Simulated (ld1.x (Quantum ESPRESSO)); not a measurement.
# Pseudopotential generation for lithium: PAW, PBE

Do these settings give a usable potential? It is generated, then checked for transferability, scattering, ghosts and hardness.

Method: ld1.x (Quantum ESPRESSO) 7.5, PBE, scalar-relativistic.

### Step 1. The atom and the settings

Typed settings, in words:

| Item | Value |
| --- | --- |
| element | lithium (Li, Z = 3) |
| type | PAW |
| frozen core | none |
| valence charge | 3 |
| reference configuration | 1s2 2s1 2p0 |
| partial waves | 1s (bound): rcut 0.95, rcutus 1.25 bohr; 2s (bound): rcut 0.95, rcutus 1.25 bohr; 2p (bound, empty): rcut 4.35, rcutus 4.70 bohr; 2p channel at 0.85 Ry: rcut 4.35, rcutus 4.70 bohr; 3d channel at 0.45 Ry: rcut 3.10, rcutus 3.50 bohr; 3d channel at 2.2 Ry: rcut 3.10, rcutus 3.50 bohr |
| local potential | all-electron potential smoothed inside 2.70 bohr (lloc = -1) |
| core correction | not asked for |
| augmentation charge | GAUSS, radius 0.95 bohr |

### Step 2. The generation run

Li.in reads:

```
 &input
   title='Li', zed=3., rel=1, dft='PBE', iswitch=3,
   config='[He] 2s1 2p0 3d-2',
   nld=3, rlderiv=5.10, eminld=-6.0, emaxld=5.0, deld=0.02
 /
 &inputp
   pseudotype=3, lpaw=.true., tm=.true., lloc=-1, rcloc=2.70,
   nlcc=.false.,
   which_augfun='GAUSS', rmatch_augfun=0.95,
   file_pseudopw='Li.UPF', file_wfcaegen='ae.wfc', file_wfcncgen='nc.wfc', file_beta='beta', file_chi='chi', file_wfcusgen='us.wfc'
 /
6
1S  1  0   2.00   0.00  0.95  1.25  0.0
2S  2  0   1.00   0.00  0.95  1.25  0.0
2P  2  1   0.00   0.00  4.35  4.70  0.0
2P  2  1   0.00   0.85  4.35  4.70  0.0
3D  3  2  -2.00   0.45  3.10  3.50  0.0
3D  3  2  -2.00   2.20  3.10  3.50  0.0
 &test
   configts(1)='1s2 2s1 2p0'
 /
```

Started as:

```bash
$ ld1.x < Li.in > Li.out
```

Output in Li.out (without the banner and most projector matrices):

```text
     Program LD1 v.7.5
     --------------------------- All-electron run ----------------------------

     Li
     scalar relativistic calculation

     atomic number is  3.00
     dft =PBE   lsd =0 sic =0 latt =0  beta=0.20 tr2=1.0E-14
     Exchange-correlation= PBE
                           (   1   4   3   4   0   0   0)
     mesh =1017 r(mesh) =  99.62247 a.u. xmin = -7.00 dx = 0.01250
     1 Ry =  13.60569312 eV, c = 137.03599908

     n l     nl                  e(Ry)          e(Ha)          e(eV)
     1 0     1S 1( 2.00)        -3.8112        -1.9056       -51.8546
     2 0     2S 1( 1.00)        -0.2113        -0.1056        -2.8742
     2 1     2P 1( 0.00)        -0.0801        -0.0401        -1.0900

     final scf error:  2.8E-15 reached in  30 iterations

     Etot =     -14.904546 Ry,      -7.452273 Ha,    -202.786677 eV

     Ekin =      14.808355 Ry,       7.404177 Ha,     201.477929 eV
     Encl =     -34.203215 Ry,     -17.101608 Ha,    -465.358450 eV
     Eh   =       8.064463 Ry,       4.032231 Ha,     109.722603 eV
     Exc  =      -3.574148 Ry,      -1.787074 Ha,     -48.628759 eV

     normalization and overlap integrals

     s(1S/1S) =  1.000000  <r> =   0.5819  <r2> =    0.4657  r(max) =   0.3593
     s(2S/2S) =  1.000000  <r> =   3.9071  <r2> =   18.2004  r(max) =   3.1233
     s(2P/2P) =  1.000000  <r> =   5.0407  <r2> =   31.4579  r(max) =   3.8148

     ------------------------ End of All-electron run ------------------------

     --------------------- Generating PAW atomic setup --------------------

      Generating local potential from pseudized AE potential:
      Matching radius rcloc =   2.7000

      Local pseudo, rcloc= 2.722 Estimated cut-off energy=     3.05 Ry

      Computing core charge for PAW:
      Integrated core pseudo-charge :   0.00
      Wfc-us  1S rcutus= 1.254  Estimated cut-off energy=    32.93 Ry
      Wfc-us  2S rcutus= 1.254  Estimated cut-off energy=    71.75 Ry
      Wfc-us  2P rcutus= 4.718  Estimated cut-off energy=     3.44 Ry
      Wfc-us  2P rcutus= 4.718  Estimated cut-off energy=     3.41 Ry
      Wfc-us  3D rcutus= 3.495  Estimated cut-off energy=     8.78 Ry
      Wfc-us  3D rcutus= 3.495  Estimated cut-off energy=    15.02 Ry

     Required augmentation: GAUSS   radius:    0.950000
     Message from routine us2paw:
     GAUSS augmentation functions are ususally harder than BESSEL; use BESSEL instead unless you have discontinuity in local potential

     Estimated PAW energy =  -14.904540 Ryd

     The PAW screened D coefficients
    -4.96417    -0.93634     0.00000     0.00000     0.00000     0.00000
    -0.93634    -0.63811     0.00000     0.00000     0.00000     0.00000
     0.00000     0.00000    -0.02065    -0.00962     0.00000     0.00000
     0.00000     0.00000    -0.00962     0.11622     0.00000     0.00000
     0.00000     0.00000     0.00000     0.00000    -0.00347    -0.01062
     0.00000     0.00000     0.00000     0.00000    -0.01062    -0.02042

     The PAW descreened D coefficients (US)
    -4.75216    -1.03566     0.00000     0.00000     0.00000     0.00000
    -1.03566    -0.68998     0.00000     0.00000     0.00000     0.00000
     0.00000     0.00000     0.11407     0.46290     0.00000     0.00000
     0.00000     0.00000     0.46290     0.58235     0.00000     0.00000
     0.00000     0.00000     0.00000     0.00000    -0.01532    -0.02102
     0.00000     0.00000     0.00000     0.00000    -0.02102    -0.02240

     ------------------- End of pseudopotential generation -------------------

     [... the all-electron block is printed once more ...]


     Computing logarithmic derivative in   5.11745
     Computing logarithmic derivative in   5.11745
     Computing the partial wave expansion
     R is outside the sphere for l=    0 j= 0.00
     R is outside the sphere for l=    0 j= 0.00
     R is outside the sphere for l=    1 j= 0.00
     R is outside the sphere for l=    1 j= 0.00
     R is outside the sphere for l=    2 j= 0.00
     R is outside the sphere for l=    2 j= 0.00

     ---------------------- Testing the pseudopotential ----------------------

     Li
     scalar relativistic calculation

     atomic number is  3.00   valence charge is  3.00
     dft = SLA  PW   PBX  PBC   lsd =0 sic =0 latt =0  beta=0.20 tr2=1.0E-14
     mesh =1017 r(mesh) =  99.62247 xmin = -7.00 dx = 0.01250

     n l     nl             e AE (Ry)        e PS (Ry)    De AE-PS (Ry)
     1 0     1S   1( 2.00)       -3.81124       -3.81123       -0.00001
     2 0     2S   1( 1.00)       -0.21125       -0.21125       -0.00000
     2 1     2P   1( 0.00)       -0.08011       -0.08011       -0.00000

     eps = 3.9E-16  iter =  4

     Etot =     -14.904546 Ry,      -7.452273 Ha,    -202.786677 eV
     Etotps =   -14.904540 Ry,      -7.452270 Ha,    -202.786597 eV

     Ekin =      14.808441 Ry,       7.404220 Ha,     201.479100 eV
     Encl =     -34.203313 Ry,     -17.101656 Ha,    -465.359775 eV
     Ehrt =       8.064490 Ry,       4.032245 Ha,     109.722979 eV
     Ecxc =      -3.574158 Ry,      -1.787079 Ha,     -48.628901 eV

     ---------------------- End of pseudopotential test ----------------------
```

Run time: 2.1 s. Hardware: 1 thread of Intel Xeon 6975P-C, shared host. (Generation and the later configuration tests together.)

All-electron and pseudo partial waves u(r) = r·R(r), from the program's wave files:

```tsv
r (bohr)	1s AE	1s PS	2p AE	2p PS
0.235	1.0932	0.4826	0.0188	0.0055
0.470	1.1383	0.7760	0.0571	0.0217
0.705	0.9190	0.8111	0.1014	0.0475
0.940	0.6759	0.6645	0.1462	0.0816
1.175	0.4749	0.4749	0.1893	0.1218
1.410	0.3248	0.3248	0.2293	0.1659
1.645	0.2179	0.2179	0.2654	0.2116
1.880	0.1443	0.1443	0.2984	0.2565
2.115	0.0952	0.0952	0.3292	0.2987
2.350	0.0625	0.0625	0.3566	0.3363
2.585	0.0409	0.0409	0.3798	0.3683
2.820	0.0267	0.0267	0.3987	0.3939
3.055	0.0173	0.0173	0.4133	0.4129
3.290	0.0112	0.0112	0.4238	0.4257
3.525	0.0073	0.0073	0.4302	0.4328
3.760	0.0047	0.0047	0.4330	0.4352
3.995	0.0030	0.0030	0.4325	0.4339
4.230	0.0019	0.0019	0.4291	0.4297
4.465	0.0012	0.0012	0.4233	0.4234
4.700	0.0008	0.0008	0.4154	0.4154
4.935	0.0005	0.0005	0.4060	0.4060
5.170	0.0003	0.0003	0.3953	0.3953
5.405	0.0002	0.0002	0.3836	0.3836
5.640	0.0001	0.0001	0.3713	0.3713
5.875	0.0001	0.0001	0.3585	0.3585
6.110	0.0001	0.0001	0.3453	0.3453
```

### Step 3. Testing the new file in other configurations

Li.test.in reads:

```
 &input
   title='Li', zed=3., rel=1, dft='PBE', iswitch=2,
   config='[He] 2s1 2p0 3d-2'
 /
 &test
   file_pseudo='Li.UPF', nconf=5,
   configts(1)='1s2 2s1 2p0',
   configts(2)='1s2 2s0 2p0',
   configts(3)='1s2 2s0.5 2p0',
   configts(4)='1s2 2s0 2p1',
   configts(5)='1s1 2s1 2p0'
 /
```

Started as:

```bash
$ ld1.x < Li.test.in > Li.test.out
```

Li.test.out, the pseudopotential blocks, each with the warnings that came before it (excerpt; [...] marks lines left out):

```text
     ---------------------- Testing the pseudopotential ----------------------

     Li
     scalar relativistic calculation

     atomic number is  3.00   valence charge is  3.00
     dft =SLA  PW   PBX  PBC   lsd =0 sic =0 latt =0  beta=0.20 tr2=1.0E-14
     mesh =1017 r(mesh) =  99.62247 xmin = -7.00 dx = 0.01250

     n l     nl             e AE (Ry)        e PS (Ry)    De AE-PS (Ry)
     1 0     1S   1( 2.00)       -3.81124       -3.81123       -0.00001
     2 0     2S   1( 1.00)       -0.21125       -0.21125       -0.00000
     2 1     2P   1( 0.00)       -0.08011       -0.08011       -0.00000

     eps = 4.0E-16  iter =  4

     Etot =     -14.904546 Ry,      -7.452273 Ha,    -202.786677 eV
     Etotps =   -14.904540 Ry,      -7.452270 Ha,    -202.786597 eV

     Ekin =      14.808441 Ry,       7.404220 Ha,     201.479100 eV
     Encl =     -34.203313 Ry,     -17.101656 Ha,    -465.359775 eV
     Ehrt =       8.064490 Ry,       4.032245 Ha,     109.722979 eV
     Ecxc =      -3.574158 Ry,      -1.787079 Ha,     -48.628901 eV

     ---------------------- End of pseudopotential test ----------------------

     Warning: convergence not achieved
     Warning: n=1, l=0 expected 0 nodes, found 1
     ---------------------- Testing the pseudopotential ----------------------

     Li
     [...]
     n l     nl             e AE (Ry)        e PS (Ry)    De AE-PS (Ry)
     1 0     1S   1( 2.00)       -4.44039       -4.43937       -0.00102
     2 0     2S   1( 0.00)       -0.49921       -0.49874       -0.00047
     2 1     2P   1( 0.00)       -0.34903       -0.34799       -0.00105

     eps = 2.2E-06  iter =201

     Etot =     -14.515244 Ry,      -7.257622 Ha,    -197.489959 eV
     Etotps =   -14.512248 Ry,      -7.256124 Ha,    -197.449188 eV
     dEtot_ae =       0.389302 Ry
     dEtot_ps =       0.392292 Ry,   Delta E=      -0.002991 Ry

     [...]
     ---------------------- End of pseudopotential test ----------------------
```

4 tests gave no usable energy difference (1s2 2s0 2p0; 1s2 2s0.5 2p0; 1s2 2s0 2p1; 1s1 2s1 2p0); the test run stopped with "negative rho".

### Step 4. Logarithmic derivatives

Taken from the files of the generation run. The phase is arctan(r·u′/u) with u = r·R, unwrapped, with energies in Ry. A pole is an energy at which the radial function vanishes at the test radius. The pseudo phase is shifted by a multiple of π to meet the all-electron one at the reference energy. Levels narrower than the energy grid can be missing from the poles. Left out: d, where the overlap operator is not positive , so their phases aren't trusted. The last column is the largest difference on the grid between −1 and +1 Ry.

| channel | radius (bohr) | reference (Ry) | poles AE | poles PS | window around the reference with phases within 0.05 rad (Ry) | largest difference near zero (rad) |
| --- | --- | --- | --- | --- | --- | --- |
| s | 5.12 | -0.21 | -0.04, 1.43, 3.79 | -0.04, 1.43, 3.81 | below 2.4 | 0.001 |
| p | 5.12 | -0.08 | 0.14, 1.38, 3.43 | 0.15, 1.17, 1.77 | below 1.1 | 0.009 |

Phases (rad) along the scan:

```tsv
E (Ry)	p AE	p PS	s AE	s PS
-6.00	1.490	1.491	1.490	1.490
-5.48	1.486	1.487	1.486	1.486
-4.96	1.482	1.483	1.481	1.481
-4.44	1.477	1.478	1.476	1.476
-3.92	1.471	1.471	1.469	1.469
-3.40	1.463	1.464	1.461	1.461
-2.88	1.453	1.454	1.451	1.451
-2.36	1.440	1.442	1.437	1.437
-1.84	1.421	1.424	1.417	1.417
-1.32	1.392	1.395	1.383	1.383
-0.80	1.330	1.334	1.305	1.305
-0.28	1.028	1.034	0.062	0.062
0.24	-1.678	-1.671	-1.826	-1.826
0.76	-3.933	-3.935	-4.193	-4.192
1.28	-4.678	-7.581	-4.670	-4.670
1.80	-4.844	-7.858	-4.802	-4.801
2.32	-6.464	-7.920	-5.163	-5.149
2.84	-7.740	-7.981	-7.619	-7.611
3.36	-7.844	-8.087	-7.798	-7.796
3.88	-7.914	-8.495	-7.864	-7.861
4.40	-8.060	-10.426	-7.926	-7.920
4.92	-10.503	-10.799	-8.075	-8.046
```

### Step 5. Plane-wave convergence, by spherical Bessel functions

A separate test, outside the generator: the pseudo-atom's Hamiltonian at the reference potential is diagonalised in spherical Bessel functions j_l(qr) that vanish at 20 bohr, with q² up to the cutoff.

No cutoffs are read. The overlap operator is not positive in d (lowest eigenvalue -1.246), so the test is not defined there. The ghost test is not conclusive.

### Step 6. Summary of results

```
                                                quantity                        value
                                                 cutoffs               not determined
                                            bound ghosts               not determined
                                     configuration tests  no usable energy difference
largest phase difference near zero energy, channels read                    0.009 rad
         lowest eigenvalue of the overlap (Bessel basis)                   -1.246 (d)
```

What this shows: The overlap operator is not positive definite in d, so a plane-wave run would break down once the basis is large enough. The test run broke off, so later configurations gave nothing; no test gave an energy difference. No cutoffs are read. Ghosts could not be judged. Near zero energy the phases of the channels with partial waves that could be evaluated agree within 0.009 rad. In the p channel the atom's pole at 3.43 Ry sits lower, at 1.77 Ry, in the pseudo curve. All of this concerns the isolated atom, not yet a solid.
